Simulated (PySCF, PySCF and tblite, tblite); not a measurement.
**C8H7FO2: conformers and averaged spectra**

Aim: find the conformers of C8H7FO2 (`COC(=O)c1ccc(F)cc1`), weigh them, and average their properties.

Computed with tblite 0.8.0 (tight binding) and PySCF 2.14.0 (DFT, with response routines of our own); each step states its level. Atoms count from 0 throughout.

### Step 1. The starting structure

18 atoms, charge 0, multiplicity 1; geometry from: MMFF94s geometry.

Bonds of the start (Å): C0–H11 1.09, C0–H12 1.09, C0–H13 1.09, C0–O1 1.44, C10–H17 1.09, C2–C4 1.50, C2–O3 1.21, C4–C10 1.40, C4–C5 1.41, C5–C6 1.39, C5–H14 1.09, C6–C7 1.39, C6–H15 1.08, C7–C9 1.39, C7–F8 1.34, C9–C10 1.40, C9–H16 1.08, O1–C2 1.36.

### Step 2. GFN2-xTB relaxation, conformer 1

Job settings and geometry (Å):

```
{"job": {"xc": "GFN2-xTB", "basis": "xTB", "kind": "relax"}, "charge": 0, "multiplicity": 1}
C      3.451500    -0.150000     0.194400
O      2.076800     0.269700     0.053100
C      1.191700    -0.726400     0.300200
O      1.448100    -1.868500     0.587800
C     -0.210000    -0.217800     0.147200
C     -0.496400     1.114500    -0.208100
C     -1.816100     1.540900    -0.343600
C     -2.846100     0.638300    -0.125600
F     -4.115700     1.039400    -0.258500
C     -2.594700    -0.689100     0.216800
C     -1.270500    -1.116600     0.346100
H      3.674100    -0.936000    -0.527900
H      4.074900     0.718400    -0.002400
H      3.647100    -0.488300     1.213400
H      0.305300     1.841100    -0.370400
H     -2.049800     2.565900    -0.594100
H     -3.413500    -1.373300     0.374800
H     -1.065300    -2.155800     0.616000
```

Run with:

```bash
OMP_NUM_THREADS=1 python ens_run.py task.json out
```

This one command runs the whole study; its stages follow in the order run.

The program printed:

```text
step      E/eV     max force
  0    -913.19556    1.438
  1    -913.24849    0.713
  2    -913.26577    0.500
  3    -913.27183    0.297
  4    -913.27622    0.156
  5    -913.27907    0.137
  6    -913.28046    0.098
  7    -913.28160    0.068
  8    -913.28216    0.051
  9    -913.28247    0.036
 10    -913.28247    0.035
 11    -913.28258    0.030
 12    -913.28278    0.039
 13    -913.28287    0.033
 14    -913.28300    0.033
 15    -913.28311    0.028
 16    -913.28316    0.017
 17    -913.28319    0.017
 18    -913.28322    0.017
 19    -913.28324    0.014
 20    -913.28325    0.009
 21    -913.28326    0.005
 22    -913.28326    0.006
 23    -913.28327    0.006
 24    -913.28327    0.005
 25    -913.28327    0.004
 26    -913.28327    0.005
 27    -913.28327    0.005
 28    -913.28328    0.005
 29    -913.28328    0.003
```

The energy fell by 0.088 eV, and the atoms moved 0.03 Å (root mean square).

### Step 3. DFT optimisation, start 1: PBE0-D3(BJ)/def2-SVP

Job settings and geometry (Å):

```
{"job": {"kind": "geom", "xc": "PBE0", "basis": "def2-SVP", "d3": "d3bj", "grid": 1, "maxiter": 40}, "charge": 0, "multiplicity": 1}
C      3.436676    -0.149884     0.195943
O      2.081120     0.251491     0.066903
C      1.166338    -0.703415     0.290513
O      1.358936    -1.643636     1.021379
C     -0.094330    -0.470281    -0.456956
C     -0.115994     0.226064    -1.663097
C     -1.310802     0.421728    -2.328135
C     -2.474280    -0.085259    -1.773568
F     -3.638698     0.105155    -2.421083
C     -2.478742    -0.780428    -0.575840
C     -1.279037    -0.970203     0.080455
H      3.664955    -0.948742    -0.512574
H      4.035983     0.731939    -0.014770
H      3.629988    -0.513528     1.207200
H      0.804229     0.610242    -2.072848
H     -1.353641     0.957372    -3.263262
H     -3.407067    -1.158709    -0.178343
H     -1.236629    -1.506337     1.016103
```

The program printed:

```text
step      E/eV     max force
  0    -15193.47588   0.9378
  1    -15193.57636   0.5565
  2    -15193.61961   0.6009
  3    -15193.63256   0.7449
  4    -15193.63972   0.7054
  5    -15193.64947   0.5532
  6    -15193.64517   0.7732
  7    -15193.66129   0.4781
  8    -15193.66796   0.3135
  9    -15193.67442   0.3285
 10    -15193.67772   0.3750
 11    -15193.68082   0.3594
 12    -15193.68352   0.3298
 13    -15193.68416   0.3808
 14    -15193.68617   0.2069
 15    -15193.68685   0.1809
 16    -15193.68808   0.1103
 17    -15193.68857   0.0875
 18    -15193.68913   0.0639
 19    -15193.68953   0.1014
 20    -15193.68996   0.0958
 21    -15193.69034   0.0710
 22    -15193.69102   0.0771
 23    -15193.69198   0.1027
 24    -15193.69281   0.1689
 25    -15193.69285   0.1479
 26    -15193.69345   0.1052
 27    -15193.69366   0.0771
 28    -15193.69383   0.0271
 29    -15193.69392   0.0171
```

Run time: 9.1 min. Hardware: 1 thread of Arm Neoverse V1, shared host; peak memory 0.86 GiB.

Relaxing gained 0.218 eV and moved the atoms by 0.34 Å on average (rms).

### Step 4. Shieldings, conformer 1: PBE0/pcSseg-1 in chloroform

Job settings and geometry (Å):

```
{"job": {"xc": "PBE0", "basis": "pcSseg-1", "solvent": "chloroform", "kind": "nmr", "pop": true}, "charge": 0, "multiplicity": 1}
C      3.488139    -0.233789     0.224415
O      2.225288    -0.051403    -0.388301
C      1.199962    -0.685976     0.192967
O      1.324122    -1.372429     1.176741
C     -0.086085    -0.447317    -0.509754
C     -0.178726     0.367025    -1.644497
C     -1.404450     0.559125    -2.271317
C     -2.530447    -0.071077    -1.751277
F     -3.702800     0.109546    -2.350188
C     -2.464576    -0.884490    -0.623826
C     -1.234430    -1.068414    -0.005435
H      3.783959    -1.293708     0.204101
H      4.200492     0.369556    -0.350745
H      3.466126     0.096321     1.273686
H      0.720091     0.848535    -2.031452
H     -1.506025     1.188478    -3.157032
H     -3.374373    -1.358194    -0.251214
H     -1.137263    -1.698221     0.881147
```

The program printed:

```text
coarse grid: 16288 points
cycle   1  E = -558.4463090636  dE =  2.054e+00  |g| = 9.403e-01  |ddm| = 4.190e+00
cycle   2  E = -558.1704136489  dE =  2.759e-01  |g| = 1.555e+00  |ddm| = 2.161e+00
cycle   3  E = -558.5970918274  dE = -4.267e-01  |g| = 2.347e-01  |ddm| = 1.555e+00
cycle   4  E = -558.6063597462  dE = -9.268e-03  |g| = 8.563e-02  |ddm| = 2.379e-01
cycle   5  E = -558.6075763445  dE = -1.217e-03  |g| = 1.936e-02  |ddm| = 6.364e-02
cycle   6  E = -558.6076569587  dE = -8.061e-05  |g| = 4.419e-03  |ddm| = 2.116e-02
cycle   7  E = -558.6076608999  dE = -3.941e-06  |g| = 1.351e-03  |ddm| = 4.528e-03
final grid: 161288 points
cycle   8  E = -558.6996537720  dE = -3.069e-05  |g| = 1.314e-02  |ddm| = 5.428e-02
cycle   9  E = -558.6996165859  dE =  3.719e-05  |g| = 1.968e-02  |ddm| = 2.744e-02
cycle  10  E = -558.6996863088  dE = -6.972e-05  |g| = 1.916e-03  |ddm| = 1.678e-02
cycle  11  E = -558.6996869749  dE = -6.662e-07  |g| = 4.806e-04  |ddm| = 1.624e-03
cycle  12  E = -558.6996870136  dE = -3.869e-08  |g| = 1.609e-04  |ddm| = 4.924e-04
cycle  13  E = -558.6996870183  dE = -4.697e-09  |g| = 3.898e-05  |ddm| = 1.576e-04
cycle  14  E = -558.6996870186  dE = -3.129e-10  |g| = 1.241e-05  |ddm| = 4.524e-05
converged SCF energy = -558.6996870186

GIAO shielding tensors (ppm)
atom      isotropic    diamagn.    paramagn.     s11        s22        s33       span
  0 C      131.785     240.906    -109.121    102.059    116.306    176.990     74.932
  1 O      154.838     403.046    -248.209    -29.509    241.239    252.783    282.292
  2 C       13.880     251.761    -237.881    -76.996     48.386     70.249    147.245
  3 O      -57.097     405.645    -462.742   -309.529   -197.740    335.977    645.506
  4 C       55.422     261.846    -206.424    -36.670     42.442    160.493    197.163
  5 C       45.924     250.074    -204.149    -55.083     17.885    174.971    230.054
  6 C       63.771     256.961    -193.190    -21.041     45.461    166.893    187.934
  7 C       10.413     258.040    -247.627    -82.862     28.836     85.266    168.129
  8 F      282.195     477.509    -195.314    201.234    273.140    372.213    170.979
  9 C       63.494     256.485    -192.991    -21.042     44.590    166.934    187.976
 10 C       44.665     250.059    -205.394    -62.150     19.691    176.454    238.604
 11 H       27.307      26.344       0.964     23.560     24.922     33.440      9.880
 12 H       27.298      26.558       0.739     23.109     25.945     32.838      9.729
 13 H       27.228      27.807      -0.580     23.497     24.952     33.234      9.738
 14 H       22.894      32.806      -9.913     18.054     22.551     28.077     10.023
 15 H       23.876      28.374      -4.499     20.012     24.750     26.865      6.853
 16 H       23.815      28.348      -4.533     19.948     24.771     26.725      6.777
 17 H       22.754      32.652      -9.898     18.345     22.588     27.328      8.983
```

Run time: 50 s. Hardware: 1 thread of Arm Neoverse V1, shared host; peak memory 1.3 GiB.

Key values: HOMO -7.53 eV, LUMO -1.42 eV; dipole 2.19 D.

The fields below are evaluated on a grid from the run's orbitals.

Frontier orbitals at PBE0/pcSseg-1, with the share of their density that lies nearest to each atom:

```
orbital  energy (eV)                                                       lies on
   HOMO        -7.53         C4, C7 about 25 % each; C6, C9 about 9 % each; F8 9 %
   LUMO        -1.42  C2, C4, C7 about 16 % each; O3 12 %; C5, C10 about 10 % each
```

ELF in a plane through or near 16 of the atoms.

Values, 10 rows by 14 columns:
```
0.00 0.00 0.00 0.00 0.00 0.00 0.00 0.00 0.00 0.00 0.00 0.00 0.00 0.00
0.00 0.00 0.00 0.00 0.00 0.00 0.00 0.00 0.00 0.00 0.00 0.00 0.00 0.00
0.00 0.00 0.00 0.00 0.11 0.47 0.14 0.94 0.91 0.01 0.72 0.02 0.00 0.00
0.00 0.00 0.00 0.00 0.75 0.45 0.55 0.84 0.79 0.48 1.00 0.71 0.00 0.00
0.00 0.00 0.04 0.52 0.06 0.42 0.73 0.64 0.50 0.20 0.43 0.11 0.02 0.00
0.00 0.00 0.10 0.22 0.85 0.58 0.32 0.83 0.18 0.43 0.30 0.74 0.27 0.00
0.00 0.00 0.97 1.00 0.12 0.86 0.21 0.51 0.91 0.12 0.11 0.82 0.12 0.00
0.00 0.00 0.21 0.84 0.00 0.01 0.95 0.97 0.15 1.00 0.53 0.01 0.00 0.00
0.00 0.00 0.00 0.00 0.00 0.00 0.01 0.02 0.02 0.93 0.23 0.00 0.00 0.00
0.00 0.00 0.00 0.00 0.00 0.00 0.00 0.00 0.00 0.00 0.00 0.00 0.00 0.00
```
The map spans 13.6 Å across and 10.0 Å up, centred on the molecule. Atoms in the plane (x, y in Å): C0 (-3.4, -0.2), O1 (-2.0, -0.5), C2 (-1.3, 0.6), O3 (-1.7, 1.7), C4 (0.2, 0.2), C5 (0.6, -1.1), C6 (2.0, -1.4), C7 (2.9, -0.3), F8 (4.2, -0.6), C9 (2.5, 1.0), C10 (1.1, 1.3), H12 (-3.9, -1.2), H14 (-0.1, -1.9), H15 (2.4, -2.4), H16 (3.2, 1.8), H17 (0.7, 2.3).

On the surface of density 0.002 e/bohr³ the electrostatic potential runs from -1.72 V near O3 to 1.17 V near H15.

### Step 5. Single-point energy, conformer 1: PBE0/def2-SVPD in chloroform

Changed since step 4:

```diff
@@ -1,2 +1,2 @@
-{"job": {"xc": "PBE0", "basis": "pcSseg-1", "solvent": "chloroform", "kind": "nmr", "pop": true}, "charge": 0, "multiplicity": 1}
+{"job": {"xc": "PBE0", "basis": "def2-SVPD", "solvent": "chloroform", "kind": "sp"}, "charge": 0, "multiplicity": 1}
 C      3.488139    -0.233789     0.224415
```

The program printed:

```text
coarse grid: 16288 points
cycle   1  E = -558.1335472752  dE =  1.958e+00  |g| = 8.964e-01  |ddm| = 1.103e+01
cycle   2  E = -557.8541108444  dE =  2.794e-01  |g| = 1.515e+00  |ddm| = 5.000e+00
cycle   3  E = -558.2785782247  dE = -4.245e-01  |g| = 2.237e-01  |ddm| = 3.684e+00
cycle   4  E = -558.2873429580  dE = -8.765e-03  |g| = 8.253e-02  |ddm| = 5.266e-01
cycle   5  E = -558.2885488939  dE = -1.206e-03  |g| = 1.907e-02  |ddm| = 1.538e-01
cycle   6  E = -558.2886302788  dE = -8.138e-05  |g| = 4.334e-03  |ddm| = 6.958e-02
cycle   7  E = -558.2886343331  dE = -4.054e-06  |g| = 1.171e-03  |ddm| = 1.417e-02
final grid: 161288 points
cycle   8  E = -558.3794417750  dE = -3.180e-05  |g| = 1.225e-02  |ddm| = 2.489e-01
cycle   9  E = -558.3794064025  dE =  3.537e-05  |g| = 1.850e-02  |ddm| = 6.908e-02
cycle  10  E = -558.3794718731  dE = -6.547e-05  |g| = 1.752e-03  |ddm| = 3.908e-02
cycle  11  E = -558.3794724601  dE = -5.869e-07  |g| = 4.559e-04  |ddm| = 3.738e-03
cycle  12  E = -558.3794724977  dE = -3.758e-08  |g| = 1.453e-04  |ddm| = 1.197e-03
cycle  13  E = -558.3794725017  dE = -4.061e-09  |g| = 3.660e-05  |ddm| = 4.131e-04
cycle  14  E = -558.3794725020  dE = -2.790e-10  |g| = 1.292e-05  |ddm| = 1.267e-04
converged SCF energy = -558.3794725020
```

It took 28 s on 1 thread of Arm Neoverse V1, shared host; peak memory 1.1 GiB.

Key values: HOMO -7.55 eV, LUMO -1.49 eV; dipole 2.24 D.

### Step 6. Couplings, conformer 1: B3LYP/pcJ-1+pcSseg-1

Changed since step 5:

```diff
@@ -1,2 +1,2 @@
-{"job": {"xc": "PBE0", "basis": "def2-SVPD", "solvent": "chloroform", "kind": "sp"}, "charge": 0, "multiplicity": 1}
+{"job": {"xc": "B3LYP", "basis": {"default": "pcSseg-1", "H": "pcJ-1", "F": "pcJ-1"}, "nuclei": ["H", "F", "P", "Si", "B"], "kind": "j"}, "charge": 0, "multiplicity": 1}
 C      3.488139    -0.233789     0.224415
```

The program printed:

```text
coarse grid: 16288 points
cycle   1  E = -559.0313024249  dE =  1.972e+00  |g| = 1.042e+00  |ddm| = 4.107e+00
cycle   2  E = -558.5596277118  dE =  4.717e-01  |g| = 1.894e+00  |ddm| = 2.837e+00
cycle   3  E = -559.2019836775  dE = -6.424e-01  |g| = 3.633e-01  |ddm| = 2.182e+00
cycle   4  E = -559.2253451182  dE = -2.336e-02  |g| = 1.173e-01  |ddm| = 3.645e-01
cycle   5  E = -559.2275015330  dE = -2.156e-03  |g| = 3.522e-02  |ddm| = 9.443e-02
cycle   6  E = -559.2277751089  dE = -2.736e-04  |g| = 8.284e-03  |ddm| = 3.643e-02
cycle   7  E = -559.2277884674  dE = -1.336e-05  |g| = 3.763e-03  |ddm| = 1.062e-02
cycle   8  E = -559.2277921128  dE = -3.645e-06  |g| = 8.052e-04  |ddm| = 3.938e-03
final grid: 161288 points
cycle   9  E = -559.3373849343  dE = -7.672e-05  |g| = 7.682e-03  |ddm| = 3.876e-02
cycle  10  E = -559.3373700781  dE =  1.486e-05  |g| = 1.178e-02  |ddm| = 1.618e-02
cycle  11  E = -559.3373965774  dE = -2.650e-05  |g| = 1.720e-03  |ddm| = 1.125e-02
cycle  12  E = -559.3373970851  dE = -5.077e-07  |g| = 5.305e-04  |ddm| = 1.679e-03
cycle  13  E = -559.3373971262  dE = -4.107e-08  |g| = 2.389e-04  |ddm| = 5.977e-04
cycle  14  E = -559.3373971369  dE = -1.071e-08  |g| = 4.272e-05  |ddm| = 2.142e-04
cycle  15  E = -559.3373971373  dE = -3.420e-10  |g| = 1.676e-05  |ddm| = 5.321e-05
converged SCF energy = -559.3373971373

Indirect spin-spin couplings (Hz)
  i      j    bonds     total        FC       PSO       DSO        SD
  8 F   14 H    4      4.925     4.997     1.349    -1.286    -0.135
  8 F   15 H    3      8.751    12.486    -2.852    -0.051    -0.833
  8 F   16 H    3      8.609    12.343    -2.841    -0.062    -0.831
  8 F   17 H    4      5.069     5.152     1.362    -1.303    -0.142
 11 H   12 H    2    -11.112   -10.865     2.307    -2.553         -
 11 H   13 H    2    -13.430   -13.302     2.048    -2.176         -
 11 H   14 H    6     -0.183    -0.068     0.569    -0.684         -
 11 H   17 H    6     -0.188    -0.085     0.416    -0.519         -
 12 H   13 H    2    -11.028   -10.778     2.309    -2.558         -
 12 H   17 H    6     -0.151     0.024     0.849    -1.025         -
 13 H   14 H    6     -0.178    -0.061     0.586    -0.704         -
 13 H   17 H    6     -0.180    -0.078     0.414    -0.515         -
 14 H   15 H    3      9.798     9.962     0.017    -0.181         -
 14 H   16 H    5      0.153     0.459     1.432    -1.738         -
 14 H   17 H    4      1.819     2.129     1.487    -1.798         -
 15 H   16 H    4      2.324     2.640     1.614    -1.931         -
 16 H   17 H    3      9.843    10.017     0.070    -0.244         -
```

It took 70 s on 1 thread of Arm Neoverse V1, shared host; peak memory 1.2 GiB.

This run: HOMO -7.28 eV, LUMO -1.56 eV; dipole 1.85 D.

### Step 7. Averages: properties at PBE0/pcSseg-1 in chloroform

Job settings and geometry (Å):

```
{"job": {"study": "conf", "smiles": "COC(=O)c1ccc(F)cc1", "search": {"seed": 1755, "n_embed": 90, "ff_keep": 18, "window": 3.0, "nmax": 7, "temps": [180, 230, 298.15, 330, 400], "t_ref": 298.15, "order": 0.0005, "geom": true}, "level": {"nmr": {"xc": "PBE0", "basis": "pcSseg-1", "solvent": "chloroform"}, "sp": {"xc": "PBE0", "basis": "def2-SVPD", "solvent": "chloroform"}, "j": {"xc": "B3LYP", "basis": {"default": "pcSseg-1", "H": "pcJ-1", "F": "pcJ-1"}, "nuclei": ["H", "F", "P", "Si", "B"], "top": 4}}, "kind": "conf"}, "charge": 0, "multiplicity": 1}
C      3.488139    -0.233789     0.224415
O      2.225288    -0.051403    -0.388301
C      1.199962    -0.685976     0.192967
O      1.324122    -1.372429     1.176741
C     -0.086085    -0.447317    -0.509754
C     -0.178726     0.367025    -1.644497
C     -1.404450     0.559125    -2.271317
C     -2.530447    -0.071077    -1.751277
F     -3.702800     0.109546    -2.350188
C     -2.464576    -0.884490    -0.623826
C     -1.234430    -1.068414    -0.005435
H      3.783959    -1.293708     0.204101
H      4.200492     0.369556    -0.350745
H      3.466126     0.096321     1.273686
H      0.720091     0.848535    -2.031452
H     -1.506025     1.188478    -3.157032
H     -3.374373    -1.358194    -0.251214
H     -1.137263    -1.698221     0.881147
```

The program printed:

```text
conformer  sym    E(xTB)   E(DFT)   G(298.15 K)  weight  dipole/D
    1     Cs      0.000    0.000    0.000   1.0000    2.243

mean shielding (ppm) by class
class atoms           180 K      230 K   298.15 K      330 K      400 K
  0 C  0            131.785    131.785    131.785    131.785    131.785
  1 O  1            154.838    154.838    154.838    154.838    154.838
  2 C  2              13.88      13.88      13.88      13.88      13.88
  3 O  3            -57.097    -57.097    -57.097    -57.097    -57.097
  4 C  4             55.422     55.422     55.422     55.422     55.422
  5 C  5,10          45.295     45.295     45.295     45.295     45.295
  6 C  6,9           63.633     63.633     63.633     63.633     63.633
  7 C  7             10.413     10.413     10.413     10.413     10.413
  8 F  8            282.195    282.195    282.195    282.195    282.195
  9 H  11,12,13      27.278     27.278     27.278     27.278     27.278
 10 H  14,17         22.824     22.824     22.824     22.824     22.824
 11 H  15,16         23.845     23.845     23.845     23.845     23.845
```

It took 2.5 min on 1 thread of Arm Neoverse V1, shared host. This counts the runs that the step sums up.

The search (ETKDG and KDG, MMFF94s, GFN2-xTB) embedded 90 structures, kept 1 distinct ones after the force field and 1 after xTB; 1 was carried on (window 3.0 kcal/mol at the search's own energies). Energies: PBE0/def2-SVPD in chloroform with D3(BJ).

The conformers at 298 K:

```
no.  group  mirror pair  ΔE xTB  ΔE DFT    ΔG  weight (%)  μ (D)  C0–O1–C2–O3 (°)  O1–C2–C4–C5 (°)     A, B, C (GHz)
  1     Cs           no    0.00    0.00  0.00       100.0   2.24                0                0  3.48, 0.57, 0.49
```

Energies in kcal/mol. ΔG holds xTB vibrations and rotation, symmetry numbers and mirror pairs.

Shifts against references run at the same level (¹H TMS 31.25, ¹⁷O H2O 341.0, ¹⁹F CFCl3 179.6, ¹³C TMS 185.2 ppm of shielding), by class of atoms, at 298 K:

```
        atoms                              environment  average
           C7         aromatic carbon bearing fluorine    174.8
           C2                    ester carbonyl carbon    171.3
      C5, C10                              aromatic CH    139.9
           C4              substituted aromatic carbon    129.7
       C6, C9                              aromatic CH    121.5
           C0                methyl carbon bonded to O     53.4
     H14, H17               hydrogen on an aromatic CH     8.42
     H15, H16               hydrogen on an aromatic CH     7.40
H11, H12, H13  hydrogen on a methyl carbon bonded to O     3.97
           O3                    ester carbonyl oxygen    398.1
           O1                      ester alkoxy oxygen    186.1
           F8                            aryl fluorine   -102.6
```

Couplings (Hz, B3LYP/pcJ-1+pcSseg-1; one pair named for each class, the eight largest averages at most for each number of bonds), from conformers that hold 100 % of the weight:

```
   pair  bonds  average
H11–H12      2    -11.9
H14–H15      3      9.8
 F8–H15      3      8.7
 F8–H14      4      5.0
H15–H16      4      2.3
H14–H17      4      1.8
```

Effective distances for nuclear Overhauser effects, ⟨r⁻⁶⟩^(−1/6) as a mean over all pairs of two classes, so longer than the nearest pair where a class holds remote atoms (Å): H14···H15 2.83.

### Step 8. Results

```
                                         quantity                                                 value
                                       conformers  1; the first in weight is no. 1 (Cs), 100 % at 298 K
                          root-mean-square dipole                                                2.24 D
averaged ¹³C shifts (PBE0/pcSseg-1 in chloroform)           174.8, 171.3, 139.9, 129.7, 121.5, 53.4 ppm
 averaged ¹H shifts (PBE0/pcSseg-1 in chloroform)                                  8.42, 7.40, 3.97 ppm
averaged ¹⁹F shifts (PBE0/pcSseg-1 in chloroform)                                            -102.6 ppm
```

What this shows: The search found one conformer in the window, so the averages are its own values.
